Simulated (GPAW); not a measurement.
# RuSe (Pm-3m) in GPAW: notebook

Aim: see how the results for RuSe move with the level of theory and the settings. Levels: RPBE, revPBE, BLYP. Tasks: relaxation of cell and atoms.

All numbers are computed with GPAW 26.7.0; they aren't measurements. Logs are shortened: lines on timing, memory, paths and dates and some standing lists are left out, and cuts for length are marked. The log counts tension as positive stress, the text compression.

**1. The structure**

It takes space group Pm-3m (No. 221, cubic). The conventional cell has a = 3.188 Å, b = 3.188 Å, c = 3.188 Å, α = 90.00°, β = 90.00°, γ = 90.00°. Around Ru (site symmetry m-3m) lie 8 Se at 2.76 Å. Around Se (site symmetry m-3m) lie 8 Ru at 2.76 Å.

The cell comes from a database or a generator and needn't be the stable form of this composition.

**2. Relaxation of cell and atoms, RPBE**

The input, run.py:

```python
from ase import Atoms
from ase.filters import FrechetCellFilter
from ase.io import write
from ase.optimize import BFGS
from gpaw import GPAW, PW

atoms = Atoms(['Ru', 'Se'],
              cell=[[3.18769231, 0.0, 0.0],
                    [0.0, 3.18769231, 0.0],
                    [0.0, 0.0, 3.18769231]],
              scaled_positions=[[0.0, 0.0, 0.0],
                                [0.5, 0.5, 0.5]],
              pbc=True)

calc = GPAW(mode=PW(600),
            xc='RPBE',
            kpts={'size': (8, 8, 8), 'gamma': True},
            occupations={'name': 'fermi-dirac', 'width': 0.05},
            nbands=22,
            convergence={'density': 1e-05, 'forces': 0.0001},
            maxiter=150,
            txt='gpaw.txt')
atoms.calc = calc
opt = BFGS(FrechetCellFilter(atoms), trajectory='relax.traj', logfile='-')
done = opt.run(fmax=0.02, steps=60)
calc.write('gs.gpw')
write('result.traj', atoms)
print('Converged:', done)
print('Cell:', atoms.cell.cellpar().round(4))
print('Volume:', round(atoms.get_volume(), 4))
print(atoms.get_scaled_positions().round(5))
```

Potentials or basis: the program's PAW data sets (release 1.2.1) made for this functional, pw.

Command:

```sh
$ OMP_NUM_THREADS=1 python run.py
```

gpaw.txt:

```text
__  _  _
 | _ |_)|_||  |
 |__||  | ||/\| - 26.7.0

Input parameters:
  mode=PW(ecut=600.0),
  convergence={'density': 1e-05, 'forces': 0.0001},
  kpts=MonkhorstPack(size=(8, 8, 8), gamma=True),
  maxiter=150,
  nbands=22,
  occupations=Occupations(name='fermi-dirac', width=0.05),
  xc=XC(name='RPBE')

Diagonalizing LCAO Hamiltonian
Converting LCAO to pw mode
   .-------.
  /|       |
 * |       |
 | |  Se   |
 | .-------.
 |/       /
 Ru------*

Atoms  # Å, Bohr magnetons
|   | symbol |        x |        y |        z |    initial magnetic moments |
|---|--------|----------|----------|----------|-----------------------------|
| 0 |     Ru | 0.000000 | 0.000000 | 0.000000 | ( 0.0000,  0.0000,  0.0000) |
| 1 |     Se | 1.593846 | 1.593846 | 1.593846 | ( 0.0000,  0.0000,  0.0000) |

Unit cell  # Å
| periodic |        x |        y |        z |  lengths |    angles |
|----------|----------|----------|----------|----------|-----------|
|      yes | 3.187692 | 0.000000 | 0.000000 | 3.187692 | 90.000000 |
|      yes | 0.000000 | 3.187692 | 0.000000 | 3.187692 | 90.000000 |
|      yes | 0.000000 | 0.000000 | 3.187692 | 3.187692 | 90.000000 |

Number of symmetries: 48
Symmetry operations  # r_c * U_cc + t_c -> r_c
|    | kind |            matrix            |
|----|------|------------------------------|
|  0 |  E   |  1, 0, 0,  0, 1, 0,  0, 0, 1 |
|  1 |  σ   |  1, 0, 0,  0, 1, 0,  0, 0,-1 |
|  2 |  σ   |  1, 0, 0,  0, 0, 1,  0, 1, 0 |
|  3 |  C4  |  1, 0, 0,  0, 0, 1,  0,-1, 0 |
|  4 |  C4  |  1, 0, 0,  0, 0,-1,  0, 1, 0 |
|  5 |  σ   |  1, 0, 0,  0, 0,-1,  0,-1, 0 |
|  6 |  σ   |  1, 0, 0,  0,-1, 0,  0, 0, 1 |
|  7 |  C2  |  1, 0, 0,  0,-1, 0,  0, 0,-1 |
|  8 |  σ   |  0, 1, 0,  1, 0, 0,  0, 0, 1 |
[... 173 lines left out ...]
SCF iterations
|iter     | |      energy | eigst |  dens |force |
|---------|-|-------------|-------|-------|------|
|iter:   1| |  -11.598133 | +0.16 |       |      |
|iter:   2| |  -11.499206 | -2.61 | -1.28 |      |
|iter:   3| |  -11.320668 | -2.38 | -1.35 |      |
|iter:   4| |  -11.314287 | -3.39 | -1.78 |      |
|iter:   5| |  -11.311815c| -3.61 | -2.01 |      |
|iter:   6| |  -11.312435c| -4.33 | -2.54 |      |
|iter:   7| |  -11.312361c| -5.73 | -3.17 |      |
|iter:   8| |  -11.312364c| -7.75c| -4.15 |      |
|iter:   9| |  -11.312364c| -8.08c| -4.56 |      |
|iter:  10| |  -11.312364c| -9.68c| -5.71c|      |
|iter:  11| |  -11.312364c|-10.24c| -6.05c|-24.24c|

Converged in 11 steps
Energy contributions relative to reference atoms: (reference = -189362.956008)

Energy contributions:
  Kinetic:          -0.936232
  Coulomb:          -1.145284
  Zero:             -0.331142
  External:          0.000000
  Xc:               -8.889619
  Entropy:          -0.020174
  Spinorbit:         0.000000
  ----------------------------
  Free energy:     -11.322451
  Extrapolated:    -11.312364
[... 27 lines left out ...]
No gap
No difference between direct/indirect transitions

Stress tensor  # eV/Ang^3
|         x |         y |        z |
|-----------|-----------|----------|
|  0.034496 | -0.000000 | 0.000000 |
| -0.000000 |  0.034496 | 0.000000 |
|  0.000000 |  0.000000 | 0.034496 |

Forces  # eV/Ang
|       x |        y |       z |
|---------|----------|---------|
| 0.00000 | -0.00000 | 0.00000 |  # Ru   0
| 0.00000 |  0.00000 | 0.00000 |  # Se   1

Interpolating wave functions to new cell

            Se

       Ru

Atoms  # Å, Bohr magnetons
|   | symbol |        x |         y |        z |    initial magnetic moments |
|---|--------|----------|-----------|----------|-----------------------------|
| 0 |     Ru | 0.000000 | -0.000000 | 0.000000 | ( 0.0000,  0.0000,  0.0000) |
| 1 |     Se | 1.587498 |  1.587498 | 1.587498 | ( 0.0000,  0.0000,  0.0000) |

Unit cell  # Å
| periodic |        x |        y |        z |  lengths |    angles |
|----------|----------|----------|----------|----------|-----------|
|      yes | 3.174997 | 0.000000 | 0.000000 | 3.174997 | 90.000000 |
|      yes | 0.000000 | 3.174997 | 0.000000 | 3.174997 | 90.000000 |
|      yes | 0.000000 | 0.000000 | 3.174997 | 3.174997 | 90.000000 |

Number of symmetries: 48
Symmetry operations  # r_c * U_cc + t_c -> r_c
|    | kind |            matrix            |
|----|------|------------------------------|
|  0 |  E   |  1, 0, 0,  0, 1, 0,  0, 0, 1 |
|  1 |  σ   |  1, 0, 0,  0, 1, 0,  0, 0,-1 |
|  2 |  σ   |  1, 0, 0,  0, 0, 1,  0, 1, 0 |
|  3 |  C4  |  1, 0, 0,  0, 0, 1,  0,-1, 0 |
|  4 |  C4  |  1, 0, 0,  0, 0,-1,  0, 1, 0 |
|  5 |  σ   |  1, 0, 0,  0, 0,-1,  0,-1, 0 |
|  6 |  σ   |  1, 0, 0,  0,-1, 0,  0, 0, 1 |
|  7 |  C2  |  1, 0, 0,  0,-1, 0,  0, 0,-1 |
|  8 |  σ   |  0, 1, 0,  1, 0, 0,  0, 0, 1 |
[... 173 lines left out ...]
SCF iterations
|iter     | |      energy | eigst |  dens |force |
|---------|-|-------------|-------|-------|------|
|iter:   1| |  -11.334406 | -2.34 |       |      |
|iter:   2| |  -11.330986 | -4.68 | -2.03 |      |
|iter:   3| |  -11.324349c| -4.05 | -2.10 |      |
|iter:   4| |  -11.323578c| -4.96 | -2.55 |      |
|iter:   5| |  -11.323460c| -5.27 | -2.94 |      |
|iter:   6| |  -11.323496c| -5.69 | -3.37 |      |
|iter:   7| |  -11.323496c| -8.05c| -4.32 |      |
|iter:   8| |  -11.323497c| -7.63c| -4.61 |      |
|iter:   9| |  -11.323497c| -8.63c| -5.83c|      |
|iter:  10| |  -11.323497c| -9.79c| -6.20c|-24.24c|

Converged in 10 steps
Energy contributions relative to reference atoms: (reference = -189362.956008)

Energy contributions:
  Kinetic:           0.408693
  Coulomb:          -2.207969
  Zero:             -0.332105
  External:          0.000000
  Xc:               -9.182098
  Entropy:          -0.020034
  Spinorbit:         0.000000
  ----------------------------
  Free energy:     -11.333514
  Extrapolated:    -11.323497
[... 49 lines left out ...]
Atoms  # Å, Bohr magnetons
|   | symbol |        x |        y |        z |    initial magnetic moments |
|---|--------|----------|----------|----------|-----------------------------|
| 0 |     Ru | 0.000000 | 0.000000 | 0.000000 | ( 0.0000,  0.0000,  0.0000) |
| 1 |     Se | 1.573424 | 1.573424 | 1.573424 | ( 0.0000,  0.0000,  0.0000) |

Unit cell  # Å
| periodic |         x |         y |        z |  lengths |    angles |
|----------|-----------|-----------|----------|----------|-----------|
|      yes |  3.146849 |  0.000000 | 0.000000 | 3.146849 | 90.000000 |
|      yes |  0.000000 |  3.146849 | 0.000000 | 3.146849 | 90.000000 |
|      yes | -0.000000 | -0.000000 | 3.146849 | 3.146849 | 90.000000 |

Number of symmetries: 48
Symmetry operations  # r_c * U_cc + t_c -> r_c
|    | kind |            matrix            |
|----|------|------------------------------|
|  0 |  E   |  1, 0, 0,  0, 1, 0,  0, 0, 1 |
|  1 |  σ   |  1, 0, 0,  0, 1, 0,  0, 0,-1 |
|  2 |  σ   |  1, 0, 0,  0, 0, 1,  0, 1, 0 |
|  3 |  C4  |  1, 0, 0,  0, 0, 1,  0,-1, 0 |
|  4 |  C4  |  1, 0, 0,  0, 0,-1,  0, 1, 0 |
|  5 |  σ   |  1, 0, 0,  0, 0,-1,  0,-1, 0 |
|  6 |  σ   |  1, 0, 0,  0,-1, 0,  0, 0, 1 |
|  7 |  C2  |  1, 0, 0,  0,-1, 0,  0, 0,-1 |
|  8 |  σ   |  0, 1, 0,  1, 0, 0,  0, 0, 1 |
[... 173 lines left out ...]
SCF iterations
|iter     | |      energy | eigst |  dens |force |
|---------|-|-------------|-------|-------|------|
|iter:   1| |  -11.384165 | -1.67 |       |      |
|iter:   2| |  -11.368536 | -4.02 | -1.69 |      |
|iter:   3| |  -11.336506 | -3.32 | -1.76 |      |
|iter:   4| |  -11.333271 | -4.36 | -2.23 |      |
|iter:   5| |  -11.332764c| -4.53 | -2.56 |      |
|iter:   6| |  -11.332899c| -5.03 | -3.03 |      |
|iter:   7| |  -11.332896c| -7.23 | -4.01 |      |
|iter:   8| |  -11.332898c| -7.99c| -4.28 |      |
|iter:   9| |  -11.332898c| -9.38c| -5.46c|      |
|iter:  10| |  -11.332898c|-10.14c| -5.85c|-25.28c|

Converged in 10 steps
Energy contributions relative to reference atoms: (reference = -189362.956008)

Energy contributions:
  Kinetic:           3.610437
  Coulomb:          -4.739698
  Zero:             -0.335252
  External:          0.000000
  Xc:               -9.858564
  Entropy:          -0.019640
  Spinorbit:         0.000000
  ----------------------------
  Free energy:     -11.342718
  Extrapolated:    -11.332898
[... 27 lines left out ...]
No gap
No difference between direct/indirect transitions

Stress tensor  # eV/Ang^3
|         x |         y |         z |
|-----------|-----------|-----------|
| -0.001544 |  0.000000 |  0.000000 |
|  0.000000 | -0.001544 |  0.000000 |
|  0.000000 |  0.000000 | -0.001544 |

Forces  # eV/Ang
|       x |       y |       z |
|---------|---------|---------|
| 0.00000 | 0.00000 | 0.00000 |  # Ru   0
| 0.00000 | 0.00000 | 0.00000 |  # Se   1

Interpolating wave functions to new cell

            Se

       Ru

Atoms  # Å, Bohr magnetons
|   | symbol |        x |        y |        z |    initial magnetic moments |
|---|--------|----------|----------|----------|-----------------------------|
| 0 |     Ru | 0.000000 | 0.000000 | 0.000000 | ( 0.0000,  0.0000,  0.0000) |
| 1 |     Se | 1.574247 | 1.574247 | 1.574247 | ( 0.0000,  0.0000,  0.0000) |

Unit cell  # Å
| periodic |         x |         y |         z |  lengths |    angles |
|----------|-----------|-----------|-----------|----------|-----------|
|      yes |  3.148494 | -0.000000 | -0.000000 | 3.148494 | 90.000000 |
|      yes |  0.000000 |  3.148494 |  0.000000 | 3.148494 | 90.000000 |
|      yes | -0.000000 |  0.000000 |  3.148494 | 3.148494 | 90.000000 |

Number of symmetries: 48
Symmetry operations  # r_c * U_cc + t_c -> r_c
|    | kind |            matrix            |
|----|------|------------------------------|
|  0 |  E   |  1, 0, 0,  0, 1, 0,  0, 0, 1 |
|  1 |  σ   |  1, 0, 0,  0, 1, 0,  0, 0,-1 |
|  2 |  σ   |  1, 0, 0,  0, 0, 1,  0, 1, 0 |
|  3 |  C4  |  1, 0, 0,  0, 0, 1,  0,-1, 0 |
|  4 |  C4  |  1, 0, 0,  0, 0,-1,  0, 1, 0 |
|  5 |  σ   |  1, 0, 0,  0, 0,-1,  0,-1, 0 |
|  6 |  σ   |  1, 0, 0,  0,-1, 0,  0, 0, 1 |
|  7 |  C2  |  1, 0, 0,  0,-1, 0,  0, 0,-1 |
|  8 |  σ   |  0, 1, 0,  1, 0, 0,  0, 0, 1 |
[... 173 lines left out ...]
SCF iterations
|iter     | |      energy | eigst |  dens |force |
|---------|-|-------------|-------|-------|------|
|iter:   1| |  -11.333061 | -3.77 |       |      |
|iter:   2| |  -11.333028 | -6.38 | -2.92 |      |
|iter:   3| |  -11.332975c| -5.85 | -2.99 |      |
|iter:   4| |  -11.332958c| -6.72 | -3.43 |      |
|iter:   5| |  -11.332965c| -7.08 | -3.84 |      |
|iter:   6| |  -11.332964c| -7.50c| -4.26 |      |
|iter:   7| |  -11.332964c| -8.98c| -5.19c|      |
|iter:   8| |  -11.332964c| -9.19c| -5.52c|-23.96c|

Converged in 8 steps
Energy contributions relative to reference atoms: (reference = -189362.956008)

Energy contributions:
  Kinetic:           3.413759
  Coulomb:          -4.583971
  Zero:             -0.335028
  External:          0.000000
  Xc:               -9.817891
  Entropy:          -0.019665
  Spinorbit:         0.000000
  ----------------------------
  Free energy:     -11.342796
  Extrapolated:    -11.332964
[... 37 lines left out ...]
Forces  # eV/Ang
|        x |        y |        z |
|----------|----------|----------|
|  0.00000 |  0.00000 |  0.00000 |  # Ru   0
| -0.00000 | -0.00000 | -0.00000 |  # Se   1

# Writing to gs.gpw (mode='')
```

It took 44 s on 1 thread of Arm Neoverse V2, shared host; peak memory 0.19 GiB.

What came out:

| Quantity | Value |
| --- | --- |
| Free energy | -11.3428 eV |
| Relaxed volume | 15.61 Å³/atom |
| Relaxed cell | a = 3.148 Å, b = 3.148 Å, c = 3.148 Å, α = 90.00°, β = 90.00°, γ = 90.00° |
| Space group after relaxing (to 0.05 Å) | Pm-3m (No. 221) |
| Energy gained by relaxing | 10.3 meV/atom |
| Ionic steps | 4 |
| Pressure after relaxing | 0.0 GPa |
| Band gap on the k mesh | none (metal or under the smearing width) |

The path:
| step | energy change (eV) | largest force (eV/Å) | pressure (GPa) | volume (Å³) |
| --- | --- | --- | --- | --- |
| 1 | 0.0000 | 0.0000 | -5.53 | 32.39 |
| 2 | -0.0111 | 0.0000 | -3.86 | 32.01 |
| 3 | -0.0205 | 0.0000 | 0.25 | 31.16 |
| 4 | -0.0206 | 0.0000 | -0.01 | 31.21 |

Final structure:
```
Ru Se
1.0
     3.14849    0.00000    0.00000
     0.00000    3.14849    0.00000
     0.00000    0.00000    3.14849
Ru Se
1 1
Cartesian
  0.0000 0.0000 0.0000
  1.5742 1.5742 1.5742
```

Levels at points of the mesh, in eV from the Fermi level:
| k point | band 8 | band 9 | band 10 | band 11 | band 12 | band 13 | band 14 | band 15 |
| --- | --- | --- | --- | --- | --- | --- | --- | --- |
| (0.00, 0.00, 0.00) | -1.66 | -1.66 | -1.66 | -0.88 | -0.88 | -0.88 | 2.91 | 8.69 |
| (0.50, 0.00, 0.00) | -3.82 | -3.18 | -0.69 | 0.18 | 3.00 | 3.00 | 5.73 | 6.05 |
| (0.50, 0.50, 0.00) | -3.53 | -1.95 | -1.95 | -0.85 | 0.03 | 0.21 | 3.28 | 10.63 |
| (0.50, 0.50, 0.50) | -7.22 | 0.28 | 0.28 | 2.60 | 2.60 | 2.60 | 2.76 | 2.76 |

Caveat: the real-space grid changes only in steps as the cell moves.

**3. Relaxation of cell and atoms, revPBE**

Edit run.py of step 2 so:

```diff
@@ -1,4 +1,3 @@
-from ase import Atoms
 from ase.filters import FrechetCellFilter
-from ase.io import write
+from ase.io import read, write
 from ase.optimize import BFGS
@@ -6,12 +5,6 @@
 
-atoms = Atoms(['Ru', 'Se'],
-              cell=[[3.18769231, 0.0, 0.0],
-                    [0.0, 3.18769231, 0.0],
-                    [0.0, 0.0, 3.18769231]],
-              scaled_positions=[[0.0, 0.0, 0.0],
-                                [0.5, 0.5, 0.5]],
-              pbc=True)
+atoms = read('POSCAR')
 
 calc = GPAW(mode=PW(600),
-            xc='RPBE',
+            xc='revPBE',
             kpts={'size': (8, 8, 8), 'gamma': True},
```

The input, POSCAR:

```
RuSe
1.0
    3.1876923100      0.0000000000      0.0000000000
    0.0000000000      3.1876923100      0.0000000000
    0.0000000000      0.0000000000      3.1876923100
Ru Se
1 1
Direct
    0.0000000000      0.0000000000      0.0000000000
    0.5000000000      0.5000000000      0.5000000000
```

Potentials or basis: the program's PAW data sets (release 1.2.1) made for this functional, pw.

Command:

```sh
$ OMP_NUM_THREADS=1 python run.py
```

Wall time 44 s (1 thread of Arm Neoverse V2, shared host); peak memory 0.19 GiB.

Results (log left out):

- Free energy: -11.5354 eV
- Relaxed volume: 15.52 Å³/atom
- Relaxed cell: a = 3.143 Å, b = 3.143 Å, c = 3.143 Å, α = 90.00°, β = 90.00°, γ = 90.00°
- Space group after relaxing (to 0.05 Å): Pm-3m (No. 221)
- Energy gained by relaxing: 13.6 meV/atom
- Ionic steps: 4
- Pressure after relaxing: 0.0 GPa
- Band gap on the k mesh: none (metal or under the smearing width)

Step by step:
```tsv
step	energy change (eV)	largest force (eV/Å)	pressure (GPa)	volume (Å³)
1	0.0000	0.0000	-6.36	32.39
2	-0.0148	0.0000	-4.45	31.95
3	-0.0271	0.0000	0.33	30.98
4	-0.0272	0.0000	-0.02	31.05
```

Final structure:
```
Ru Se
1.0
     3.14296    0.00000    0.00000
     0.00000    3.14296    0.00000
     0.00000    0.00000    3.14296
Ru Se
1 1
Direct
  0.00000 0.00000 0.00000
  0.50000 0.50000 0.50000
```

Levels at points of the mesh, in eV from the Fermi level:
```csv
k point,band 7,band 8,band 9,band 10,band 11,band 12,band 13,band 14,band 15,band 16
"(0.00, 0.00, 0.00)",-3.87,-1.67,-1.67,-1.67,-0.89,-0.89,-0.89,2.93,8.71,8.71
"(0.50, 0.00, 0.00)",-3.85,-3.85,-3.21,-0.70,0.18,3.03,3.03,5.74,6.04,8.90
"(0.50, 0.50, 0.00)",-6.18,-3.56,-1.97,-1.97,-0.85,0.04,0.21,3.29,10.65,10.65
"(0.50, 0.50, 0.50)",-7.27,-7.27,0.28,0.28,2.59,2.59,2.59,2.79,2.79,2.79
```

Caveat: the real-space grid changes only in steps as the cell moves.

**4. Relaxation of cell and atoms, BLYP**

Edit run.py of step 3 so:

```diff
@@ -3,3 +3,5 @@
 from ase.optimize import BFGS
-from gpaw import GPAW, PW
+from gpaw import GPAW, PW, setup_paths
+
+setup_paths.insert(0, '.')
 
@@ -8,3 +10,3 @@
 calc = GPAW(mode=PW(600),
-            xc='revPBE',
+            xc='BLYP',
             kpts={'size': (8, 8, 8), 'gamma': True},
@@ -13,2 +15,3 @@
             convergence={'density': 1e-05, 'forces': 0.0001},
+            eigensolver='davidson',
             maxiter=150,
```

POSCAR is that of step 3.

Potentials or basis: PAW data sets generated in the run's folder for this functional, pw.

Command:

```sh
$ gpaw-setup -f BLYP Ru Se
$ OMP_NUM_THREADS=1 python run.py
```

Run time: 30 s. Hardware: 1 thread of Arm Neoverse V2, shared host; peak memory 0.18 GiB.

Results (log left out):

| Quantity | Value |
| --- | --- |
| Free energy | -10.2923 eV |
| Relaxed volume | 16.44 Å³/atom |
| Relaxed cell | a = 3.204 Å, b = 3.204 Å, c = 3.204 Å, α = 90.00°, β = 90.00°, γ = 90.00° |
| Space group after relaxing (to 0.05 Å) | Pm-3m (No. 221) |
| Energy gained by relaxing | 1.9 meV/atom |
| Ionic steps | 3 |
| Pressure after relaxing | 0.0 GPa |
| Band gap on the k mesh | none (metal or under the smearing width) |

The path:
| step | energy change (eV) | largest force (eV/Å) | pressure (GPa) | volume (Å³) |
| --- | --- | --- | --- | --- |
| 1 | 0.0000 | 0.0000 | 2.20 | 32.39 |
| 2 | -0.0019 | 0.0000 | 1.50 | 32.55 |
| 3 | -0.0038 | 0.0000 | 0.03 | 32.89 |

Final structure:
```
CELL_PARAMETERS angstrom
3.20381 0.00000 0.00000
0.00000 3.20381 0.00000
0.00000 0.00000 3.20381
ATOMIC_POSITIONS crystal
Ru 0.00000 0.00000 0.00000
Se 0.50000 0.50000 0.50000
```

Levels at points of the mesh, in eV from the Fermi level:
| k point | band 9 | band 10 | band 11 | band 12 | band 13 | band 14 |
| --- | --- | --- | --- | --- | --- | --- |
| (0.00, 0.00, 0.00) | -1.58 | -1.58 | -0.78 | -0.78 | -0.78 | 2.46 |
| (0.50, 0.00, 0.00) | -2.83 | -0.61 | 0.18 | 2.70 | 2.70 | 5.68 |
| (0.50, 0.50, 0.00) | -1.72 | -1.72 | -0.86 | -0.07 | 0.21 | 3.20 |
| (0.50, 0.50, 0.50) | 0.27 | 0.27 | 2.54 | 2.54 | 2.54 | 2.99 |

Caveat: the real-space grid changes only in steps as the cell moves.

**5. Overview**

| level | potentials or basis | eigensolver | gap on the mesh (eV) | pressure (GPa) | relaxed volume (Å³/atom) |
| --- | --- | --- | --- | --- | --- |
| RPBE | the program's PAW data sets (release 1.2.1) made for this functional, pw | - | none | 0.0 | 15.61 |
| revPBE | the program's PAW data sets (release 1.2.1) made for this functional, pw | - | none | 0.0 | 15.52 |
| BLYP | PAW data sets generated in the run's folder for this functional, pw | davidson | none | 0.0 | 16.44 |

Alike in all rows: task relaxation of cell and atoms; no spin polarisation; cell relaxed; k mesh 8 × 8 × 8; cutoff (eV) 600; smearing fermi-dirac 0.05 eV.

Caveats: the real-space grid changes only in steps as the cell moves.

Absolute energies hang on the potentials; compare differences alone.
